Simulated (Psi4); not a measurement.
# AgF (SMILES [F][Ag]): M06-2X/def2-TZVPD (core potential, sweep point 7)

Aim: the vertical ionisation energy of AgF at M06-2X/def2-TZVPD (core potential, sweep point 7), from 2 runs. 

The results are computed with Psi4 1.11.

4 further runs of the same task are left out: 4 set aside as unsound or not needed.

## (1) The structure to begin with

AgF: 2 atoms, total charge 0, spin state singlet. SMILES: `[F][Ag]`. Geometry: relaxed at PBE0-D4/def2-TZVP.

Bond lengths: F1–Ag2 1.986 Å.

## (2) The energy at M06-2X/def2-TZVPD (core potential, sweep point 7)

input.dat

```
memory 1600 mb

molecule geom {
  0 1
  F      1.62516447    -0.63173544     0.80426744
  Ag    -1.56941755     0.51797393    -0.79651956
  units au
  symmetry c1
}

set {
  basis def2-TZVPD
  puream true
  scf_type pk
  dft_radial_points 150
  dft_spherical_points 974
}

energy('m06-2x')
```

Command:

```console
psi4 -i input.dat -o output.dat -n 1
```

output.dat:

```text
[...]
    !!!  WARNING: ECP capability is in beta. Please check occupations closely.  !!!
[...]
  Running in c1 symmetry.
[...]
  Nuclear repulsion =   45.555955623270691
[...]
  Multiplicity = 1
[...]
  Nalpha       = 14
  Nbeta        = 14
[...]
    Number of basis functions: 80
[...]
   @RKS iter   1:  -246.61463534977293   -4.85691e-01   7.47767e-03 DIIS/ADIIS
[...]
   @RKS iter  10:  -246.75694659100142   -1.42621e-08   3.01284e-07 DIIS
[...]
    Orbital Energies [Eh]
    ---------------------
    Doubly Occupied:
       1A    -25.103939     2A     -3.944044     3A     -2.511835
       4A     -2.511835     5A     -2.510011     6A     -1.156825
       7A     -0.481799     8A     -0.462772     9A     -0.462772
      10A     -0.450907    11A     -0.450907    12A     -0.367550
      13A     -0.367550    14A     -0.355282
[...]
  @RKS Final Energy:  -246.75694659100142
   => Energetics <=
    Nuclear Repulsion Energy =             45.5559556232706910
    One-Electron Energy =                -492.5717117567967307
    Two-Electron Energy =                 212.1929633846899037
    DFT Exchange-Correlation Energy =     -11.9341538421652835
    Empirical Dispersion Energy =           0.0000000000000000
    VV10 Nonlocal Energy =                  0.0000000000000000
    Total Energy =                       -246.7569465910014230
[...]
 Multipole Moments:
 ------------------------------------------------------------------------------------
     Multipole            Electronic (a.u.)      Nuclear  (a.u.)        Total (a.u.)
 ------------------------------------------------------------------------------------
 L = 1.  Multiply by 2.5417464519 to convert [e a0] to [Debye]
 Dipole X            :         -0.0000000           -0.0000000           -0.0000000
 Dipole Y            :          0.0000000            0.0000000            0.0000000
 Dipole Z            :        -20.4152733           17.9231738           -2.4920995
 Magnitude           :                                                    2.4920995
[...]
```

It took 12 s on 1 thread of AMD EPYC 9R45 (Zen 5), shared host; peak memory 0.98 GiB.

## (3) The doublet cation

calc.in

```
memory 1600 MB

molecule {
  1 2
  F      1.62516447    -0.63173544     0.80426744
  Ag    -1.56941755     0.51797393    -0.79651956
  units au
  symmetry c1
}

set {
  basis                def2-TZVPD
  reference            uks
  puream               true
  scf_type             pk
  dft_radial_points    150
  dft_spherical_points 974
  maxiter              150
}

E, wfn = energy("m06-2x", return_wfn=True)
print_variables()
```

Command:

```console
psi4 -i calc.in -o calc.out -n 1
```

calc.out:

```text
[...]
    !!!  WARNING: ECP capability is in beta. Please check occupations closely.  !!!
[...]
  Running in c1 symmetry.
[...]
  Nuclear repulsion =   45.555955623270691
[...]
  Multiplicity = 2
[...]
  Nalpha       = 14
  Nbeta        = 13
[...]
    Number of basis functions: 80
[...]
   @UKS iter   1:  -246.13509864029263   -6.15408e-03   8.65483e-03 ADIIS/DIIS
[...]
   @UKS iter  11:  -246.35790029818625   -3.89369e-08   6.22588e-07 DIIS
[...]
   @S^2 Observed:                7.617986745E-01
[...]
    Orbital Energies [Eh]
    ---------------------
    Alpha Occupied:
       1A    -25.535793     2A     -4.267946     3A     -2.846178
       4A     -2.830295     5A     -2.830294     6A     -1.583489
       7A     -0.891178     8A     -0.810050     9A     -0.810050
      10A     -0.762090    11A     -0.762090    12A     -0.740965
      13A     -0.740964    14A     -0.732805
    Alpha Virtual:
      15A     -0.324382    16A     -0.184602    17A     -0.184602
      18A     -0.144391    19A     -0.081057    20A     -0.025745
      21A     -0.023971    22A     -0.023970    23A      0.008337
      24A      0.008337    25A      0.047317    26A      0.146138
[...]
  @UKS Final Energy:  -246.35790029818625
   => Energetics <=
    Nuclear Repulsion Energy =             45.5559556232706910
    One-Electron Energy =                -483.0292380508616361
    Two-Electron Energy =                 202.8648330207102219
    DFT Exchange-Correlation Energy =     -11.7494508913055160
    Empirical Dispersion Energy =           0.0000000000000000
    VV10 Nonlocal Energy =                  0.0000000000000000
    Total Energy =                       -246.3579002981862516
[...]
 Multipole Moments:
 ------------------------------------------------------------------------------------
     Multipole            Electronic (a.u.)      Nuclear  (a.u.)        Total (a.u.)
 ------------------------------------------------------------------------------------
 L = 1.  Multiply by 2.5417464519 to convert [e a0] to [Debye]
 Dipole X            :          0.0000005           -0.0000000            0.0000005
 Dipole Y            :         -0.0000001            0.0000000           -0.0000001
 Dipole Z            :        -18.9493219           17.9231738           -1.0261481
 Magnitude           :                                                    1.0261481
[...]
```

Run time: 21 s. Hardware: 1 thread of AMD EPYC 9R45 (Zen 5), shared host; peak memory 0.98 GiB.

## (4) Outcome

At M06-2X/def2-TZVPD (core potential, sweep point 7):

| quantity | value |
| --- | --- |
| singlet AgF: total energy | -246.75695 Eh |
| singlet AgF: dipole moment | 6.33 D |
| singlet AgF: HOMO energy | -9.67 eV |
| singlet AgF: LUMO energy | -2.55 eV |
| singlet AgF: HOMO–LUMO gap | 7.12 eV |
| doublet cation: total energy | -246.35790 Eh |
| doublet cation: HOMO energy (highest over α and β) | -19.65 eV |
| doublet cation: LUMO energy (lowest over α and β) | -12.22 eV |
| doublet cation: ⟨S²⟩ | 0.762 |
| vertical ionisation energy (to the doublet cation) | 10.859 eV |

Removing an electron at fixed nuclei costs 10.86 eV (250 kcal/mol). −ε(HOMO) before ionisation, 9.67 eV, is 1.19 eV below this ionisation energy.
